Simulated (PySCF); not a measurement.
# MnBr₂: sextet, from a bent start

Where does sextet MnBr₂ go from a bent start, is the end point a minimum, and what are its modes, charges and moments?

Computed with PySCF 2.14.0. Level: PBE0, basis Mn def2-SVP, Br def2-SVP, no relativity, density fitting.

### 1 The starting structure

3 atoms, charge 0, spin multiplicity 6.

Bond lengths: Mn1–Br2 2.330 Å, Mn1–Br3 2.330 Å. Angles: Br2–Mn1–Br3 110.0°.

Coordinates in bohr (charge 0 multiplicity 6):
```
Mn    0.0000    0.0000   -1.8734
Br    3.6067    0.0000    0.6521
Br   -3.6067    0.0000    0.6521
```

### 2 Relaxing the sextet from the bent start

One driver script runs all steps and calls PySCF; scf.py shows how it sets up the SCF of each step. The optimiser is the driver's own. Before each start the driver seeks the lowest SCF state from one or more starting densities and follows internal instabilities, so scf.py alone need not reach the same state.

The program finds C2v symmetry in the start, which this walk keeps. The walk stops when the largest gradient is under 0.0003 Eh/bohr and the energy has settled too.

Input file scf.py:

```python
from pyscf import gto, scf, dft
mol = gto.M(atom='''
Mn     0.000000     0.000000    -0.991344
Br     1.908600    -0.000000     0.345056
Br    -1.908600     0.000000     0.345056''',
    basis={'Mn': 'def2-SVP', 'Br': 'def2-SVP'},
    charge=0, spin=5)
mf = dft.UKS(mol, xc='PBE0')
mf.grids.atom_grid = (50, 194)
aux = {'Mn': 'def2-universal-JKFIT', 'Br': 'def2-universal-JKFIT'}
mf = mf.density_fit(auxbasis=aux)
mf.kernel()
```

Energy and gradient, step by step:

```
step   energy (Eh)  change (kJ/mol)  largest symmetric gradient (Eh/bohr)
   0  -6297.851258             0.00                               0.01315
   1  -6297.855846           -12.05                               0.01271
   2  -6297.866132           -39.05                               0.01425
   3  -6297.869297           -47.36                               0.01361
   4  -6297.871038           -51.93                               0.01096
   5  -6297.873958           -59.60                               0.00322
   6  -6297.874781           -61.76                               0.00412
   7  -6297.874978           -62.28                               0.00145
   8  -6297.875055           -62.48                               0.00038
   9  -6297.875057           -62.48                               0.00002
```

The walk needed 23 s of wall time on 4 threads, shared host.

End point (D∞h, 9 steps, 62.5 kJ/mol gained): Mn–Br 2.329 Å (×2); Br–Mn–Br 179.9°.

### 3 Is it a minimum? Harmonic modes

On the finer grid the gradient is checked again; gradients at displacements of ±0.01 bohr then give force constants and infrared intensities.

Edit scf.py of step 2 so:

```diff
@@ -3,3 +3,3 @@
-Mn     0.000000     0.000000    -0.991344
-Br     1.908600    -0.000000     0.345056
-Br    -1.908600     0.000000     0.345056''',
+Mn    -0.000000     0.000000     0.000000
+Br     2.330537    -0.000000     0.000000
+Br    -2.330537    -0.000000     0.000000''',
@@ -9 +9 @@
-mf.grids.atom_grid = (50, 194)
+mf.grids.atom_grid = (75, 302)
```

The driver hands on the density of the step before, so the log starts near convergence.

Log of the central SCF (cycles and frontier levels):

```text
init E= -6297.87516474115
[... the frontier-level lines of each cycle are left out ...]
cycle= 1 E= -6297.87516474101  delta_E= 1.46e-10  |g|= 1.97e-05  |ddm|= 3.63e-05
cycle= 2 E= -6297.87516474062  delta_E= 3.88e-10  |g|= 3.3e-05  |ddm|= 6.05e-05
cycle= 3 E= -6297.87516474121  delta_E= -5.88e-10  |g|= 2.86e-07  |ddm|= 3.75e-05
cycle= 4 E= -6297.87516474121  delta_E=    0  |g|= 4.37e-08  |ddm|= 3.17e-07
Extra cycle  E= -6297.87516474122  delta_E= -8.19e-12  |g|= 4.53e-08  |ddm|= 1.48e-07
converged SCF energy = -6297.87516474122  <S^2> = 8.7668558  2S+1 = 6.005616
```

The whole step took 21 s.

Geometry: D∞h; Mn–Br 2.331 Å (×2); Br–Mn–Br 180.0°.

Harmonic modes (main isotopes):

```json
{"symmetry": "πu", "ω (cm⁻¹)": "62", "IR (km/mol)": "32.3", "μ (u)": "59.62"}
{"symmetry": "σg+", "ω (cm⁻¹)": "206", "IR (km/mol)": "0.0", "μ (u)": "78.92"}
{"symmetry": "σu+", "ω (cm⁻¹)": "395", "IR (km/mol)": "112", "μ (u)": "59.62"}
```

All wavenumbers are real: a minimum.

Constants and moments:

* Dipole moment: 0.00 D
* Highest occupied level: -7.95 eV
* Lowest empty level: -2.97 eV
* Rotational constants: 0.01966 cm⁻¹
* Zero-point energy: 4.3 kJ/mol
* Principal polarisabilities: 34.3, 34.3, 86.3 bohr³
* Atomisation energy without zero-point energy: 714 kJ/mol
* Principal traceless quadrupole moments about the centre of mass: -14.87, 7.44, 7.44 D Å
* Entropy at 298.15 K and 1 bar (electronic part: spin only): 319.7 J/(mol K)
* Heat capacity Cp at 298.15 K: 59.5 J/(mol K)
* Enthalpy at 298.15 K above 0 K: 15.20 kJ/mol
* Rotational symmetry number: 2
* Spin squared ⟨S²⟩: 8.767

Populations by atom (charges in e):

```
 atom  Mulliken  Löwdin  polar tensor  spin (Mulliken)  Mayer order to Mn1
  Mn1      0.75    0.52          1.27             5.02                   –
Br2,3     -0.38   -0.26         -0.63            -0.01                1.03
```

Mulliken populations on Mn1: s 6.54, p 12.50, d 5.20, f 0.00.

### 4 Outcome

| quantity | value |
| --- | --- |
| minimum | sextet, D∞h |
| geometry | Mn–Br 2.331 Å (×2); Br–Mn–Br 180.0° |
| wavenumbers (cm⁻¹) | 62 (πu), 206 (σg+), 395 (σu+) |
| dipole moment | 0.00 D |
| highest occupied, lowest empty level (either spin) | -7.95, -2.97 eV |
| polar-tensor charge of Mn1 | +1.27 e |
| zero-point energy | 4.3 kJ/mol |
| entropy at 298.15 K | 319.7 J/(mol K) |
| atomisation energy (no zero-point energy) | 714 kJ/mol |
| ⟨S²⟩ | 8.767 |

What this shows: The bent start (C2v) ends in a minimum of D∞h symmetry. In the infrared the band at 395 cm⁻¹ (σu+) leads. Mn1 has a polar-tensor charge of +1.3 e (a dipole derivative, not a static charge), yet symmetry cancels the bond dipoles. Most of the spin sits on Mn1 (Mulliken spin 5.02, against 5 for the whole molecule). Other starts or spin states, not run here, may lie lower. Take wavenumbers under 90 cm⁻¹ as rough. One determinant may miss the lowest occupation of an open d or f shell.

The search up to here took 60 s.
